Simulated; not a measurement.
# IrRu3: properties of a relaxed candidate, part 3 of 4

Aim: for this structure of IrRu3, compute bands, density of states and charges, tighten the relaxation, compute its phonons and get its elastic tensor.

DFT PBE, scalar-relativistic, plane waves, PAW.

## 4. A run with other settings

File input.yaml:

```yaml
crystal:
  lattice:
    - [2.7046523131, -3.8255725108, 0.0]
    - [2.7046523131, 3.8255725108, 0.0]
    - [0.0, 0.0, 2.7015369373]
  atoms:
    - { symbol: Ru, position: [0.0, 0.5, 0.0] }
    - { symbol: Ru, position: [0.5, 0.5, 0.5] }
    - { symbol: Ru, position: [0.5, 0.0, 0.0] }
    - { symbol: Ir, position: [0.0, 0.0, 0.5] }
basis:
  ecutwfc: "120 eV"
kpoints:
  mp_grid: { grid: [10, 10, 18] }
hamiltonian:
  xc: pbe
scf:
  occupations: { method: fermi_dirac, width: 0.15 }
  max_iter: 75
output:
  forces: true
  eigenvalues: true
  stress: true
relax:
  adjacent_minimum: "off"
  f_tol: 0.001
  max_steps: 60
  cell: { stress_tol: 0.01 }
```

On the command line:

```sh
$ dft run input.yaml --threads 1 --pin off --max-ram 3072MiB --backend cpu --events-out ev --progress --plain --runs-dir out
```

Log:

```text
Warning: basis.ecutwfc = 120 eV is below the records' recommended 420 eV, and the density's cutoff is lower with it unless basis.ecutrho_ratio is high enough to keep the records' density cutoff: compare with a run at a higher cutoff
Warning: RAYON_NUM_THREADS=1 ignored (pool sized by the plan → 1); use --threads N
The last accepted step is kept in <dir> (removed where the run ends without a failure and the disk answers)
band count auto-derived: 40 (N_el = 65.0; filled up to band 33; 39 by the electrons, moments and atoms)
Engine: dft, x86_64-unknown-linux-gnu
Pseudopotentials: kind: paw
Pseudopotential: Ru, paw, valence charge 16, recommended cutoff 420 eV (normal), Ru.paw
Pseudopotential: Ir, paw, valence charge 17, recommended cutoff 420 eV (normal), Ir.paw
Functional definition: PBE
  parameter kappa = 0.804
  parameter beta = 0.06672455060314922
  exchange = pbe_x(kappa = kappa, mu = beta*pi^2/3)
  correlation = pbe_c(beta = beta)
Crystal: 4 atoms, lattice volume = 55.905 Å³
Basis set: ecut = 120 eV, 171 PW (Γ), exchange–correlation on 36×36×20 points (8 copies of the dense FFT grid, shifted against one another)
Bands: 40, of which v1, the nominal top of the filled ones, is band 33 counted from 1 (32 counted from 0)
Symmetry: 8 space group operations
Space group: Cmmm (ITA 65), of the structure as read, at distance tolerance 3.8e-5 Å
k-points: 310 of 1800
Non-local potential: Ru, projectors of the file, l = 0: 3, l = 1: 2, l = 2: 2, l = 3: 1
Non-local potential: Ir, projectors of the file, l = 0: 3, l = 1: 2, l = 2: 2, l = 3: 1
PAW form: soft (Blöchl's): semilocal exchange-correlation on the pseudo side does not see the compensation charge
PAW one-centre angular grid: Ru, 590 points (default); XC on 64 Gauss nodes
PAW one-centre angular grid: Ir, 590 points (default); XC on 64 Gauss nodes
Initial density: superposition of atomic densities (neutral atoms: chi_scale 0, normalization atom), corrected by the library's trained network
Initial wavefunctions: pseudopotential atomic-orbital guess
Functional: x = pbe(κ = 0.804, μ = 0.2195149727645171), c = pbe(β = 0.06672455060314922)
SCF iter   1: F=—  HF=-29259.875376 eV  |F-HF|=—  |Δ(HF+E_count)|=         —  Δρ=6.79e-1  dr2=1.87e2  ethr=1.77e-3  ⟨swp⟩=5.9  Hψ=41387  notcnv=0  defer=1
preconditioner: auto → Kerker (q_TF=auto, 2.798 Å⁻¹)  [metal: Δε(μ)=0.021 eV  Ē_g=10.303 eV  σ=0.150 eV  W_gap=0.03  n_scr=22 (ndim 8)  ℏωp=28.5 eV  f_vac=0.000  D(μ)=1.92/eV (n_scr^D=10)]
SCF iter   2: F=—  HF=-29193.219677 eV  |F-HF|=—  |Δ(HF+E_count)|=    6.67e1  Δρ=4.24e-1  dr2=7.32e1  ethr=1.77e-3  ⟨swp⟩=3.0  Hψ=33364  notcnv=0  defer=135
SCF iter   3: F=—  HF=-29149.471159 eV  |F-HF|=—  |Δ(HF+E_count)|=    4.37e1  Δρ=2.78e-2  dr2=8.97e-1  ethr=1.77e-3  ⟨swp⟩=3.4  Hψ=35124  notcnv=0  defer=92
SCF iter   4: F=—  HF=-29149.574642 eV  |F-HF|=—  |Δ(HF+E_count)|=   1.03e-1  Δρ=1.14e-2  dr2=1.89e-1  ethr=1.38e-3  ⟨swp⟩=1.5  Hψ=15099  notcnv=0  defer=64
SCF iter   5: F=—  HF=-29149.538788 eV  |F-HF|=—  |Δ(HF+E_count)|=   3.59e-2  Δρ=3.23e-3  dr2=1.14e-2  ethr=2.90e-4  ⟨swp⟩=1.1  Hψ=12571  notcnv=0  defer=63
SCF iter   6: F=—  HF=-29149.536441 eV  |F-HF|=—  |Δ(HF+E_count)|=   2.35e-3  Δρ=5.34e-4  dr2=9.28e-5  ethr=1.75e-5  ⟨swp⟩=2.0  Hψ=15363  notcnv=0  defer=62
SCF iter   7: F=—  HF=-29149.527128 eV  |F-HF|=—  |Δ(HF+E_count)|=   9.31e-3  Δρ=1.75e-4  dr2=1.12e-5  ethr=1.43e-7  ⟨swp⟩=2.1  Hψ=21909  notcnv=0  defer=64
SCF iter   8: F=—  HF=-29149.527128 eV  |F-HF|=—  |Δ(HF+E_count)|=   2.18e-7  Δρ=2.15e-5  dr2=1.91e-7  ethr=1.72e-8  ⟨swp⟩=2.6  Hψ=19462  notcnv=0  defer=64
SCF iter   9: F=-29149.527128 eV  HF=-29149.527128 eV  |F-HF|=8.18e-9  |Δ(HF+E_count)|=   1.43e-8  Δρ=5.30e-6  dr2=1.72e-8  ethr=1.54e-10  ⟨swp⟩=6.2  Hψ=43035  notcnv=0
SCF 1 converged in 9 iterations: F = -29149.527128 eV  dr2 = 1.72e-8
relax step   1: F+E_penalty+E_count = -29149.52712805 eV  Δ(F+E_penalty+E_count) = +0.000e0 eV  max|allowed force component| = 1.814e-29 eV/Å  Δτ_max = 0.0000 Å  P = +286.210 GPa  Ω = 55.905 Å³  (9 SCF iters, dr2 threshold 1.00e-7 eV, accepted)
Crystal: 4 atoms, lattice volume = 64.342 Å³
Basis set: ecut = 120 eV, 203 PW (Γ), exchange–correlation on 36×36×20 points (8 copies of the dense FFT grid, shifted against one another)
Initial density: handed on by an earlier stage of this run
Initial wavefunctions: those handed on with the density
SCF iter   1: F=—  HF=-29003.072737 eV  |F-HF|=—  |Δ(HF+E_count)|=         —  Δρ=9.78e-2  dr2=3.42e0  ethr=3.10e-3  ⟨swp⟩=3.2  Hψ=33697  notcnv=0
preconditioner: auto → Kerker (q_TF=auto, 2.733 Å⁻¹)  [metal: Δε(μ)=0.008 eV  Ē_g=8.883 eV  σ=0.150 eV  W_gap=0.01  n_scr=30 (ndim 8)  ℏωp=26.6 eV  f_vac=0.000  D(μ)=3.05/eV (n_scr^D=30)]
SCF iter   2: F=—  HF=-29002.254040 eV  |F-HF|=—  |Δ(HF+E_count)|=   8.19e-1  Δρ=6.25e-2  dr2=1.57e0  ethr=3.10e-3  ⟨swp⟩=1.0  Hψ=14880  notcnv=0
SCF iter   3: F=—  HF=-29001.398298 eV  |F-HF|=—  |Δ(HF+E_count)|=   8.56e-1  Δρ=8.86e-3  dr2=9.29e-2  ethr=2.41e-3  ⟨swp⟩=2.0  Hψ=19222  notcnv=0  defer=2
SCF iter   4: F=—  HF=-29001.378755 eV  |F-HF|=—  |Δ(HF+E_count)|=   1.95e-2  Δρ=2.98e-3  dr2=1.30e-2  ethr=1.43e-4  ⟨swp⟩=2.1  Hψ=17497  notcnv=0  defer=16
SCF iter   5: F=—  HF=-29001.375922 eV  |F-HF|=—  |Δ(HF+E_count)|=   2.83e-3  Δρ=7.70e-4  dr2=6.42e-4  ethr=2.00e-5  ⟨swp⟩=1.2  Hψ=12845  notcnv=0  defer=24
SCF iter   6: F=—  HF=-29001.375742 eV  |F-HF|=—  |Δ(HF+E_count)|=   1.80e-4  Δρ=1.04e-4  dr2=6.06e-6  ethr=9.88e-7  ⟨swp⟩=2.0  Hψ=15433  notcnv=0  defer=25
SCF iter   7: F=—  HF=-29001.362882 eV  |F-HF|=—  |Δ(HF+E_count)|=   1.29e-2  Δρ=1.24e-4  dr2=5.29e-6  ethr=9.32e-9  ⟨swp⟩=2.9  Hψ=24290  notcnv=0  defer=43
SCF iter   8: F=—  HF=-29001.362882 eV  |F-HF|=—  |Δ(HF+E_count)|=   4.25e-7  Δρ=9.48e-5  dr2=3.20e-6  ethr=8.14e-9  ⟨swp⟩=1.0  Hψ=12372  notcnv=0  defer=43
SCF iter   9: F=-29001.362883 eV  HF=-29001.362883 eV  |F-HF|=7.75e-9  |Δ(HF+E_count)|=   5.63e-7  Δρ=2.56e-5  dr2=2.59e-7  ethr=6.15e-10  ⟨swp⟩=3.1  Hψ=37145  notcnv=0
the search or the solves at the SCF's close seem to have found levels that the self-consistency loop had missed (the run counts 1). By its estimate they hold under 1e-12 electrons; where the run keeps them, the occupations were computed again with them
Step failed. What follows is not a result of the run: it is the report of the last solve that finished, which converged after 9 SCF iterations.
Free energy (F): -29149.527128 eV
Harris-Foulkes:  -29149.527128 eV  (|F-HF|=8.18e-9)
Internal energy: -29149.308666 eV  (E = F + TS)
E sigma→0 (E₀):  -29149.417897 eV
Entropy (-TS):   -0.218462 eV (-54.615 meV/atom)
Fermi energy:    28.126953 eV
--- Per-component energies (eV) ---
  E_band       = -442.011000
  E_kinetic    = 2310.210857
  E_local      = -3684.674730  (includes V_loc(G=0)·N_el)
  E_nonlocal   = 541.690870
  E_hartree    = 1027.593415
  E_xc         = -893.681728
  E_vxc        = -1093.339472  (∫ρ·V_xc dr)
  E_paw        = -19328.987412  (= ΣΔE_a)
  E_vpaw       = -571.006758  (= ΣTr[D̂ρ^β])
  E_aug_tail   = -0.079278  (compensation charges beyond the density's cutoff)
  E_ewald      = -9121.380659
  E_smearing   = -0.218462  (= −TS)
  E_closure    = 0.000000  (closes the sum)
  Σ components = -29149.527128   (vs F -29149.527128, Δ=0.00e0)
--- Forces (eV/Å), atoms counted from 1 ---
  atom   1  Ru     0.00000000     0.00000000     0.00000000
  atom   2  Ru     0.00000000     0.00000000     0.00000000
  atom   3  Ru     0.00000000     0.00000000     0.00000000
  atom   4  Ir     0.00000000     0.00000000     0.00000000
  max |Σ_I F_I| component: 2.84e-29 eV/Å
--- Stress (GPa, compression-positive) ---
      281.696639       0.000000       0.000000
        0.000000     291.039033       0.000000
        0.000000       0.000000     285.893370
  P = ⅓ Tr σ = 286.2097 GPa (2862.097 kbar)
--- Band table (eV; the first three rows and the last of 310) ---
  k-point 0: bands = ["-84.0496", "-66.0909", "-65.8088", "-65.7279", "-31.5161", "-30.9178", "-30.7204", "-26.4322", "-26.2347", "-26.0441", "-25.1809", "-25.1056", "-24.9787", "-22.9433", "-22.2369", "-21.3029", "15.1607", "17.3144", "17.9467", "18.3374", "18.3935", "20.4769", "20.4890", "21.8324", "21.9066", "21.9815", "22.1192", "22.3632", "22.3960", "22.4379", "28.4999", "29.1301", "29.1448", "31.7266", "31.7267", "31.9404", "32.2221", "32.4592", "34.1071", "34.1657"]
  k-point 1: bands = ["-84.1640", "-66.2863", "-65.7997", "-65.7161", "-32.4370", "-31.2966", "-30.9010", "-27.5148", "-26.5065", "-26.2171", "-25.1646", "-25.0862", "-24.9576", "-22.9474", "-22.2104", "-21.2769", "15.1964", "17.3784", "18.0122", "18.4174", "18.4679", "19.3855", "20.4670", "20.4997", "21.0372", "21.9277", "21.9705", "22.0077", "22.1788", "22.4374", "28.3870", "28.9754", "28.9812", "31.4057", "31.7057", "32.1744", "32.4347", "32.4743", "34.0665", "34.4831"]
  k-point 2: bands = ["-83.7128", "-65.9913", "-65.6493", "-65.4325", "-30.9129", "-30.3967", "-30.1074", "-25.9471", "-25.6128", "-25.2096", "-24.5331", "-23.6054", "-22.7360", "-22.4950", "-21.9574", "-21.1874", "15.7005", "17.5735", "18.2826", "19.2663", "19.2852", "20.3716", "20.5658", "22.8042", "23.0423", "23.2303", "23.6252", "23.7696", "23.7850", "24.8637", "28.1450", "28.5753", "28.6773", "30.8214", "31.7303", "32.4621", "33.1564", "33.2313", "33.9511", "35.2681"]
  k-point 309: bands = ["-83.8827", "-65.8750", "-65.7880", "-65.7305", "-30.7492", "-30.5651", "-29.8287", "-25.3135", "-25.2030", "-25.1039", "-25.0743", "-24.9641", "-23.2878", "-22.5196", "-21.6098", "-21.4784", "17.3005", "17.3913", "17.7134", "17.8904", "18.3575", "18.5318", "21.8628", "22.0096", "22.0637", "22.2145", "28.4041", "28.6339", "29.1425", "29.1504", "31.6953", "31.7353", "31.7440", "31.9331", "32.2174", "32.4397", "33.6332", "34.1025", "34.1587", "34.6091"]
End of that report.
this run last wrote the structure of step 1 to <dir>
Error: refused after 9 iterations: one_centre_occupation = 2.07e0 (threshold 2.00e0); read on the Ir atom at site 3 (counted from 0), in its partial waves of l = 1. The loop had accepted its state. The figure is how many electrons the atom's PAW partial-wave expansion lays in one spin orbital inside its sphere. Of a state that the partial waves describe, at an atom whose sphere does not reach far into another's, it is at most what a level can hold: about one, and more with the corrected tetrahedra; the threshold leaves room over one. Most likely the run has filled a ghost state, a level that the dataset's projectors bind and the atom lacks (a dataset that is sound under one functional can have one under another), or spheres, of atoms or of an atom and its images, overlap so deeply that the expansion counts electrons twice. The SCF's residuals do not see that, and the energy, the forces and the levels can be wrong by many eV: no result is given. To try: another dataset for the element (`hamiltonian.pseudopotentials`: `source: dft` if the run read another table, another `kind`, or another file under `paw`); where atoms stand so close that spheres overlap deeply, one of a smaller sphere or a norm-conserving one, and a check of the cell and the positions; where they do not, in a run that starts from atoms and not from what this one saved, a damped mixing, which may end on a state that leaves the ghost empty: `scf.mixing.preconditioner: none` with `scf.mixing.beta` at its default or smaller; at another step of the mixing, smaller or larger, or under a restart policy an SCF can converge to a state of higher free energy: the input reference at `scf.mixing.restart` says how to compare two converged runs, both of this deck on this dataset (the refused run is not one); this check reads filled levels alone, so hold a damped run's empty levels and gap against another dataset's. If no spheres overlap deeply and the dataset is of this program's library, report it, with the deck
```

Wall time 21 s (1 thread of AMD EPYC 7R43 (Zen 3), shared host); peak memory 0.46 GiB.

## 5. Reading the log

The SCF settled after 9 cycles, but the program rejected the state: the PAW expansion on Ir puts 2.07 electrons into one spin orbital, where Pauli's rule allows one and the program refuses over 2. Such a state lies outside what the potentials can describe, so there is no result.

The suspect setting: basis.ecutwfc is 120 eV. The basis cutoff is far too low: the plane waves can't represent the orbitals near the cores. The potentials' recommended cutoff is 420 eV.

What to do: set basis.ecutwfc to 420.

## 6. Phonons at the zone centre

File input.yaml:

```yaml
crystal:
  lattice:
    - [2.7062003905, -3.8280552289, 0.0]
    - [2.7062003905, 3.8280552289, 0.0]
    - [0.0, 0.0, 2.7040508923]
  atoms:
    - { symbol: Ru, position: [0.0, 0.5, 0.0] }
    - { symbol: Ru, position: [0.5, 0.5, 0.5] }
    - { symbol: Ru, position: [0.5, 0.0, 0.0] }
    - { symbol: Ir, position: [0.0, 0.0, 0.5] }
basis:
  ecutwfc: 420
kpoints:
  mp_grid: { grid: [10, 10, 18] }
hamiltonian:
  xc: pbe
scf:
  occupations: { method: fermi_dirac, width: 0.15 }
output:
  eigenvalues: true
phonons:
  method: dfpt
  eigenvectors: true
```

On the command line:

```sh
$ dft run input.yaml --threads 1 --pin off --max-ram 3072MiB --backend cpu --events-out ev --progress --plain --runs-dir out
```

Log:

```text
Warning: RAYON_NUM_THREADS=1 ignored (pool sized by the plan → 1); use --threads N
band count auto-derived: 40 (N_el = 65.0; filled up to band 33; 39 by the electrons, moments and atoms)
zone centre: on kpoints.mp_grid the ground state, and the responses unless they are solved on pairs of k-points, stand on 520 of the mesh's 1800 k-points, reduced under 4 symmetry operations, with k and −k counted as one. Each operation leaves every solved displacement unchanged or reverses it
[... 9 set-up lines as earlier in the session ...]
Crystal: 4 atoms, lattice volume = 56.025 Å³
Basis set: ecut = 420 eV, 1081 PW (Γ), exchange–correlation on 64×64×40 points (8 copies of the dense FFT grid, shifted against one another)
Bands: 40, of which v1, the nominal top of the filled ones, is band 33 counted from 1 (32 counted from 0)
[... 1 set-up line as earlier in the session ...]
k-points: 520 of 1800 (irreducible under 4 space group operations)
[... 8 set-up lines as earlier in the session ...]
SCF iter   1: F=—  HF=-29571.401427 eV  |F-HF|=—  |Δ(HF+E_count)|=         —  Δρ=6.15e-3  dr2=1.23e-2  ethr=1.77e-3  ⟨swp⟩=5.0  Hψ=65087  notcnv=0
preconditioner: auto → Kerker (q_TF=auto, 2.797 Å⁻¹)  [metal: Δε(μ)=0.005 eV  Ē_g=5.817 eV  σ=0.150 eV  W_gap=0.01  n_scr=22 (ndim 8)  ℏωp=28.5 eV  f_vac=0.000  D(μ)=4.11/eV (n_scr^D=48)]
SCF iter   2: F=—  HF=-29571.405009 eV  |F-HF|=—  |Δ(HF+E_count)|=   3.58e-3  Δρ=3.41e-3  dr2=3.83e-3  ethr=1.89e-5  ⟨swp⟩=2.1  Hψ=40482  notcnv=0
SCF iter   3: F=—  HF=-29571.405564 eV  |F-HF|=—  |Δ(HF+E_count)|=   5.55e-4  Δρ=3.05e-4  dr2=4.31e-5  ethr=5.89e-6  ⟨swp⟩=1.2  Hψ=21085  notcnv=0
SCF iter   4: F=—  HF=-29571.405544 eV  |F-HF|=—  |Δ(HF+E_count)|=   2.03e-5  Δρ=1.09e-4  dr2=1.11e-5  ethr=6.63e-8  ⟨swp⟩=2.0  Hψ=37038  notcnv=0
SCF iter   5: F=—  HF=-29571.405544 eV  |F-HF|=—  |Δ(HF+E_count)|=   2.14e-7  Δρ=3.21e-5  dr2=3.61e-7  ethr=1.70e-8  ⟨swp⟩=2.4  Hψ=28185  notcnv=0
SCF iter   6: F=—  HF=-29571.405540 eV  |F-HF|=—  |Δ(HF+E_count)|=   3.42e-6  Δρ=7.37e-6  dr2=2.66e-8  ethr=5.55e-10  ⟨swp⟩=2.2  Hψ=32732  notcnv=0
SCF iter   7: F=—  HF=-29571.405540 eV  |F-HF|=—  |Δ(HF+E_count)|=  2.73e-10  Δρ=1.75e-6  dr2=1.21e-9  ethr=4.10e-11  ⟨swp⟩=1.9  Hψ=27487  notcnv=0
SCF iter   8: F=—  HF=-29571.405540 eV  |F-HF|=—  |Δ(HF+E_count)|=  2.55e-11  Δρ=3.02e-7  dr2=4.36e-11  ethr=1.86e-12  ⟨swp⟩=2.2  Hψ=30206  notcnv=0
SCF iter   9: F=-29571.405540 eV  HF=-29571.405540 eV  |F-HF|=3.64e-12  |Δ(HF+E_count)|=  7.28e-12  Δρ=6.30e-8  dr2=1.60e-12  ethr=1.00e-12  ⟨swp⟩=5.1  Hψ=84638  notcnv=0
the search or the solves at the SCF's close seem to have found levels that the self-consistency loop had missed (the run counts 1). By its estimate they hold under 1e-12 electrons; where the run keeps them, the occupations were computed again with them
SCF 1 converged in 9 iterations: F = -29571.405540 eV  dr2 = 1.60e-12
DFPT response loops at Γ: preconditioner auto → Kerker (q_TF=auto, 2.797 Å⁻¹) (partly filled bands, converged f_vac=0.000); β = 1.00, the filter's whole step (`scf.mixing.beta` (0.50) is not read by the response loops under this deck's `scf.mixing.preconditioner`; to damp them name `kerker` or `kerker_dos`, under which they read `scf.mixing.beta`, and type it under 1.00, their step now; both keys bind the ground state too); Broyden in place of MSR1
the response loops of the zone centre start from zero, take more passes and end by a threshold: the memory limit or budget leaves too little room for the subspace of the ground state's own states beside the solves, or none could be made (phonons.method)
```

Wall time 18 min (1 thread of AMD EPYC 7R43 (Zen 3), shared host).

The run hit its time limit, so its numbers aren't used.

(Part 3 of 4 ends here.)
